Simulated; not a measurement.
# LiC6: one candidate of a structure search

The task: take a trial cell of LiC6 to zero force and stress.

Program: an electronic-structure code. Level of theory: DFT PBE, scalar-relativistic, plane waves, PAW. These are calculated values, not measurements.

**1. The starting structure**

It takes space group P4/mmm (No. 123, tetragonal). Conventional cell: a = 4.105 Å, b = 4.105 Å, c = 5.395 Å, α = 90.00°, β = 90.00°, γ = 90.00°. Li (site symmetry 4/mmm) has 10 C at 1.57 to 2.15 Å as nearest neighbours. Around C (site symmetry 4mm) lie 1 Li at 1.57 Å. C (site symmetry 2mm) is surrounded by 1 C at 1.28 Å.

Structure file:

```
CELL_PARAMETERS angstrom
4.10537 0.00000 0.00000
0.00000 4.10537 0.00000
0.00000 0.00000 5.39515
ATOMIC_POSITIONS crystal
Li 0.50000 0.50000 0.00000
C 0.50000 0.50000 0.70842
C 0.50000 0.50000 0.29158
C 0.00000 0.50000 0.11831
C 0.50000 0.00000 0.11831
C 0.00000 0.50000 0.88169
C 0.50000 0.00000 0.88169
```

A structure generator made this guess: random cell by space group and Wyckoff sites (P4/mmm, No. 123). Its size is a rough estimate.

**2. A first look at the guess**

input.yaml

```yaml
crystal:
  lattice:
    - [4.10536532, 0.0, 0.0]
    - [0.0, 4.10536532, 0.0]
    - [0.0, 0.0, 5.39514695]
  atoms:
    - { symbol: Li, position: [0.5, 0.5, 0.0] }
    - { symbol: C, position: [0.5, 0.5, 0.70841846] }
    - { symbol: C, position: [0.5, 0.5, 0.29158154] }
    - { symbol: C, position: [0.0, 0.5, 0.1183072] }
    - { symbol: C, position: [0.5, 0.0, 0.1183072] }
    - { symbol: C, position: [0.0, 0.5, 0.8816928] }
    - { symbol: C, position: [0.5, 0.0, 0.8816928] }
basis:
  ecutwfc: 420
kpoints:
  mp_grid: { grid: [4, 4, 4] }
hamiltonian:
  xc: pbe
scf:
  occupations: { method: gaussian, width: 0.1 }
  lower_state_search: "off"
output:
  forces: true
  stress: true
  eigenvalues: true
```

On the command line:

```
> dft run input.yaml --threads 1 --pin off --max-ram 2560MiB --backend cpu --events-out ev --progress --plain --runs-dir out
```

Standard output (excerpt; [...] marks lines left out):

```text
Warning: RAYON_NUM_THREADS=1 ignored (pool sized by the plan → 1); use --threads N
[...]
Pseudopotentials: kind: paw
Pseudopotential: Li, paw, valence charge 3, recommended cutoff 420 eV (normal), Li.paw
Pseudopotential: C, paw, valence charge 4, recommended cutoff 420 eV (normal), C.paw
Functional definition: PBE
[...]
Crystal: 7 atoms, lattice volume = 90.930 Å³
Basis set: ecut = 420 eV, 1803 PW (Γ), exchange–correlation on 60×60×80 points (8 copies of the dense FFT grid, shifted against one another)
Bands: 21, of which v1, the nominal top of the filled ones, is band 14 counted from 1 (13 counted from 0)
Symmetry: 16 space group operations
Space group: P4/mmm (ITA 123), of the structure as read, at distance tolerance 4.5e-5 Å
[...]
  atom   2  C      0.00000000     0.00000000    -5.52495002
  atom   3  C      0.00000000     0.00000000     5.52495002
  atom   4  C      0.00000000     0.00000000     1.83381865
  atom   5  C      0.00000000     0.00000000     1.83381865
  atom   6  C      0.00000000     0.00000000    -1.83381865
  atom   7  C      0.00000000     0.00000000    -1.83381865
[...]
--- Stress (GPa, compression-positive) ---
      -14.695230       0.000000       0.000000
        0.000000     -14.695230       0.000000
        0.000000       0.000000      12.376371
  P = ⅓ Tr σ = -5.6714 GPa (-56.714 kbar)
--- Band table (eV; the first three rows and the last of 18) ---
  k-point 0: bands = ["-42.9219", "-12.9568", "-11.1413", "-8.2750", "-7.7413", "-3.4740", "-3.4740", "-1.2538", "-0.3734", "-0.1382", "0.6815", "0.6815", "0.8966", "0.8966", "1.0540", "1.5561", "3.7455", "3.7455", "3.8089", "7.7874", "7.7874"]
[...]
```

Wall time 2.1 s (1 thread of Arm Neoverse V2, shared host); peak memory 0.32 GiB.

The probe gives pressure -5.7 GPa, largest force 5.52 eV/Å, gap on this mesh none (metal). A cheap, loose relaxation comes first.

**3. Spin check on a coarse mesh**

input.yaml

```yaml
crystal:
  lattice:
    - [4.10536532, 0.0, 0.0]
    - [0.0, 4.10536532, 0.0]
    - [0.0, 0.0, 5.39514695]
  atoms:
    - { symbol: Li, position: [0.5, 0.5, 0.0] }
    - { symbol: C, position: [0.5, 0.5, 0.70841846], spin: 1.0 }
    - { symbol: C, position: [0.5, 0.5, 0.29158154], spin: 1.0 }
    - { symbol: C, position: [0.0, 0.5, 0.1183072], spin: 1.0 }
    - { symbol: C, position: [0.5, 0.0, 0.1183072], spin: 1.0 }
    - { symbol: C, position: [0.0, 0.5, 0.8816928], spin: 1.0 }
    - { symbol: C, position: [0.5, 0.0, 0.8816928], spin: 1.0 }
basis:
  ecutwfc: 420
kpoints:
  mp_grid: { grid: [4, 4, 4] }
hamiltonian:
  xc: pbe
scf:
  occupations: { method: gaussian, width: 0.1 }
  lower_state_search: "off"
output:
  forces: true
  stress: true
  eigenvalues: true
  populations: true
magnetization:
  spin_polarized: true
```

On the command line:

```
> dft run input.yaml --threads 1 --pin off --max-ram 2560MiB --backend cpu --events-out ev --progress --plain --runs-dir out
```

Standard output (excerpt; [...] marks lines left out):

```text
[...]
SCF converged after 17 iterations
Magnetization: 0.6442 μB (13.8221 up, 13.1779 down)
Absolute magnetization: 0.6529 μB (∫|ρ↑−ρ↓|, with the PAW one-centre terms)
Spin contamination: 0.0112 ħ² per cell (⟨S²⟩ above its minimum at these occupations)
[...]
Free energy (F): -1688.012887 eV
[...]
E sigma→0 (E₀):  -1688.002677 eV
Entropy (-TS):   -0.020420 eV (-2.917 meV/atom)
Fermi energy:    1.475314 eV
[...]
  P = ⅓ Tr σ = -5.2543 GPa (-52.543 kbar)
--- Band table (eV; the first three rows and the last of 36) ---
[... band rows left out ...]
[...]
--- Löwdin populations: 7 sites ---
  site symbol       q [e]    m [muB]
     0     Li      2.2489     0.0036
     1      C      4.1207     0.0304
     2      C      4.1207     0.0304
     3      C      4.0781     0.1434
     4      C      4.0781     0.1434
     5      C      4.0781     0.1434
     6      C      4.0781     0.1434
  spilling = 0.007305 (of n_electrons = 27.000000)
```

It took 8 s on 1 thread of Arm Neoverse V2, shared host; peak memory 0.35 GiB.

Site by site:

```
atom  moment in the atom's sphere (μB)  Löwdin electrons
 Li1                              0.00              2.25
  C2                              0.02              4.12
  C3                              0.02              4.12
  C4                              0.05              4.08
  C5                              0.05              4.08
  C6                              0.05              4.08
  C7                              0.05              4.08
```

The Löwdin counts miss 0.20 of the 27 electrons, which the atomic orbitals do not span, so they are no charges.

The same cell is solved with trial moments on C. The largest site moment that stays is 0.05 μB and the cell's total 0.64 μB. The workflow keeps spin only above 0.25 μB on a site, so the next run goes without spin, although a moment survived, so a magnetic state may lie a little lower.

[end of part 1 of 4]
